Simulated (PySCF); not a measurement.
# C4H7NSi: the cost of one run

Programs: PySCF 2.14.0, with density-fitted response routines of our own. Each step states its level of theory. These are calculated values for one molecule in the gas phase, unless marked as measured. Atoms count from 0, in the outputs and in this text.

### 1 Starting geometry

13 atoms, charge 0, multiplicity 1; geometry from: GFN2-xTB. The atoms were then displaced at random by about 0.01 Å, so the start is not that level's minimum.

Bonds of the start (Å): C0–C1 1.20, C1–C2 1.44, C2–Si3 1.86, Si3–N4 1.73, N4–C5 1.24, C0–H6 1.05, C2–H7 1.11, C2–H8 1.11, Si3–H9 1.49, Si3–H10 1.47, C5–H11 1.08, C5–H12 1.10.

### 2 Optimising the geometry at PBE0-D3(BJ)/def2-SVP

The job: settings as JSON, then the geometry in Å.

```
{"job": {"xc": "PBE0", "basis": "def2-SVP", "d3": "d3bj", "grid": 1, "shake": 0.01, "kind": "geom"}, "charge": 0, "multiplicity": 1}
C      2.368060     0.143930    -1.217870
C      1.785020     0.042190    -0.171220
C      1.066590    -0.115980     1.067770
Si    -0.656900    -0.771390     0.807900
N     -1.520180     0.561980     0.114030
C     -2.031320     0.828590    -0.986350
H      2.866760     0.284040    -2.130920
H      1.654050    -0.802280     1.707520
H      1.044800     0.854260     1.608500
H     -1.365720    -0.950030     2.107790
H     -0.637600    -2.034980     0.065400
H     -2.458960     1.805980    -1.148460
H     -2.108770     0.136810    -1.834410
```

Run with:

```
OMP_NUM_THREADS=1 python probes_run.py task.json out
```

This one command runs all jobs of the session in turn.

**Question.** How long does this first job take on 1 thread of Arm Neoverse V1, shared host, and how much memory does it need?

About 47 s, with a peak of 0.51 GiB.
